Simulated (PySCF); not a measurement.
# C7H10 (5,5-dimethylcyclopentadiene): levels of theory compared

We compute a comparison of 4 runs (HF/STO-3G, M06-2X/6-31G*, PBE0/6-31G*, SCS-MP2/6-31G*) of C7H10 (5,5-dimethylcyclopentadiene). The job is set up through a Python script.

Program for the calculation: PySCF 2.14.0.

## Step 1: The system as given

The species is C7H10 (17 atoms), meant as a singlet with charge 0. SMILES: `CC1(C)C=CC=C1`. The C4–H14 distance was set to 1.397 Å, away from the relaxed value.

Bond lengths: C1–C2 1.532 Å, C2–C3 1.533 Å, C2–C4 1.505 Å, C4–C5 1.336 Å, C5–C6 1.452 Å, C2–C7 1.505 Å, C6–C7 1.336 Å, C1–H8 1.088 Å, C1–H9 1.088 Å, C1–H10 1.088 Å, C3–H11 1.088 Å, C3–H12 1.087 Å, C3–H13 1.088 Å, C5–H15 1.076 Å, C6–H16 1.076 Å, C7–H17 1.074 Å. Some angles: C1–C2–C3 110.0°, C1–C2–C4 111.3°, C1–C2–C7 111.3°, C3–C2–C4 111.3°, C3–C2–C7 111.3°, C4–C2–C7 101.6°, C2–C4–C5 110.0°, C4–C5–C6 109.2°, C5–C6–C7 109.2°, C2–C7–C6 110.0°. A long bond or contact: C4–H14 1.397 Å.

## Step 2: A single-point energy at HF/STO-3G (run 1)

job.py reads:

```python
from pyscf import gto, scf

mol = gto.M(
    atom=[
    ('C', (1.312330, 0.985336, -0.426353)),
    ('C', (0.304960, 0.027356, 0.218177)),
    ('C', (0.935670, -1.359494, 0.388227)),
    ('C', (-0.967300, -0.046244, -0.581783)),
    ('C', (-1.997080, 0.374576, 0.157887)),
    ('C', (-1.516090, 0.754866, 1.474557)),
    ('C', (-0.195160, 0.564036, 1.532037)),
    ('H', (2.198570, 1.074316, 0.198167)),
    ('H', (1.609720, 0.613836, -1.404553)),
    ('H', (0.868700, 1.971046, -0.546653)),
    ('H', (1.228580, -1.760074, -0.579643)),
    ('H', (0.223740, -2.041254, 0.847577)),
    ('H', (1.817640, -1.295844, 1.021677)),
    ('H', (-0.996160, -0.499730, -1.902710)),
    ('H', (-3.028740, 0.434886, -0.142083)),
    ('H', (-2.151790, 1.127996, 2.258537)),
    ('H', (0.458970, 0.748736, 2.364007)),
],
    spin=0,
    verbose=4,
    max_memory=1860,
    basis='sto-3g',
)

calc0 = scf.RHF(mol)
calc0.conv_tol = 1e-10
calc0.kernel()
if not calc0.converged:
    calc0 = calc0.newton().run(calc0.mo_coeff, calc0.mo_occ)

e_tot = calc0.e_tot
print('Final energy', e_tot)
```

Started as:

```bash
$ OMP_NUM_THREADS=1 python job.py
```

Log:

```text
PySCF version 2.14.0

[... 73 lines left out ...]
converged SCF energy = -267.558756962634
Final energy -267.55875696263394
```

Wall time 1.5 s (1 thread of Intel Xeon at 2.70GHz, shared host); peak memory 0.1 GiB.

## Step 3: A single-point energy at M06-2X/6-31G(d) (spherical functions) (run 2)

calc.py reads:

```python
from pyscf import gto, dft

molecule = gto.M(
    atom='''
C      2.479944     1.862015    -0.805690
C      0.576291     0.051695     0.412295
C      1.768160    -2.569071     0.733643
C     -1.827932    -0.087388    -1.099411
C     -3.773934     0.707846     0.298363
C     -2.864995     1.426490     2.786509
C     -0.368799     1.065874     2.895130
H      4.154695     2.030163     0.374481
H      3.041930     1.159982    -2.654220
H      1.641605     3.724737    -1.033024
H      2.321680    -3.326058    -1.095367
H      0.422807    -3.857411     1.601688
H      3.434842    -2.448790     1.930690
H     -1.882470    -0.944353    -3.595601
H     -5.723489     0.821815    -0.268498
H     -4.066294     2.131604     4.268016
H      0.867328     1.414906     4.467326
''',
    verbose=3,
    max_memory=1860,
    basis='6-31g*',
    charge=0,
    unit='bohr',
)

mf = dft.RKS(molecule)
mf.xc = 'm06-2x'
mf.grids.level = 5
mf.conv_tol = 1e-10
mf.kernel()
if not mf.converged:
    mf = mf.newton().run(mf.mo_coeff, mf.mo_occ)

energy = mf.e_tot
print('E = %.10f Eh' % energy)
```

Started as:

```bash
$ OMP_NUM_THREADS=1 python calc.py
```

Log:

```text
converged SCF energy = -272.551174734152
E = -272.5511747342 Eh
```

Run time: 1.8 min. Hardware: 1 thread of Intel Xeon at 2.70GHz, shared host; peak memory 0.73 GiB.

Run 3 isn't shown in full; the table further down has it.

## Step 4: A single-point energy at SCS-MP2/6-31G(d) (spherical functions) (run 4)

input.py reads:

```python
from pyscf import gto, mp

mol = gto.M(
    atom='''
C        1.312330       0.985336      -0.426353
C        0.304960       0.027356       0.218177
C        0.935670      -1.359494       0.388227
C       -0.967300      -0.046244      -0.581783
C       -1.997080       0.374576       0.157887
C       -1.516090       0.754866       1.474557
C       -0.195160       0.564036       1.532037
H        2.198570       1.074316       0.198167
H        1.609720       0.613836      -1.404553
H        0.868700       1.971046      -0.546653
H        1.228580      -1.760074      -0.579643
H        0.223740      -2.041254       0.847577
H        1.817640      -1.295844       1.021677
H       -0.996160      -0.499730      -1.902710
H       -3.028740       0.434886      -0.142083
H       -2.151790       1.127996       2.258537
H        0.458970       0.748736       2.364007
''',
    basis='6-31g*',
    verbose=3,
    spin=0,
    max_memory=1860,
)

myscf = mol.RHF()
myscf.conv_tol = 1e-10
myscf.kernel()
if not myscf.converged:
    myscf = myscf.newton().run(myscf.mo_coeff, myscf.mo_occ)

pt = mp.MP2(myscf, frozen=7).run()
e_tot = myscf.e_tot + 1.2 * pt.e_corr_os + pt.e_corr_ss / 3
print('E(%s) = %.9f' % ('SCS-MP2', e_tot))
```

Started as:

```bash
$ OMP_NUM_THREADS=1 python input.py
```

Log:

```text
converged SCF energy = -270.815474645342
E(RMP2) = -271.715344966685  E_corr = -0.899870321343114
E(SCS-RMP2) = -271.699664305497  E_corr = -0.884189660154553
E(SCS-MP2) = -271.699664305
```

It took 6.9 s on 1 thread of Intel Xeon at 2.70GHz, shared host; peak memory 0.42 GiB.

## Step 5: The series

```
run                                 level  integration grid  frozen core orbitals  energy (Eh)  dipole moment (D) of the reference  HOMO energy (eV)  LUMO energy (eV)  wall time
  1                             HF/STO-3G                 –                     –  -267.558757                                0.48             -6.66              7.06      1.5 s
  2   M06-2X/6-31G* (spherical functions)                 5                     –  -272.551175                                0.36             -7.21              0.73    1.8 min
  3     PBE0/6-31G* (spherical functions)                 5                     –  -272.351552                                0.40             -6.02             -0.15       76 s
  4  SCS-MP2/6-31G* (spherical functions)                 –                     7  -271.699664                                0.32             -8.22              3.70      6.9 s
```

## Step 6: Summary of results

| quantity | value |
| --- | --- |
| run 4: total energy | -271.69966 Eh |
| run 4: dipole moment (Hartree–Fock density) | 0.32 D |
| run 4: HOMO energy (Hartree–Fock orbitals) | -8.22 eV |
| run 4: LUMO energy (Hartree–Fock orbitals) | 3.70 eV |
| run 4: HOMO–LUMO gap (Hartree–Fock orbitals) | 11.93 eV |
| run 4: correlation energy (7 core orbitals frozen) | -884.2 mEh |

**Reading.** Among the runs that give it from their own density at one geometry, the dipole moment runs from 0.36 D (M06-2X/6-31G*) to 0.48 D (HF/STO-3G). The two ends differ in method and basis. Among the like runs compared (one geometry, species and surroundings), the HOMO–LUMO gap runs from 5.87 eV (PBE0/6-31G*) to 13.72 eV (HF/STO-3G). Totals of different functionals can't be ranked against each other. In run 1 the basis is minimal, so dipoles, gaps and forces are rough. All runs together took 3.3 min, the longest 1.8 min.
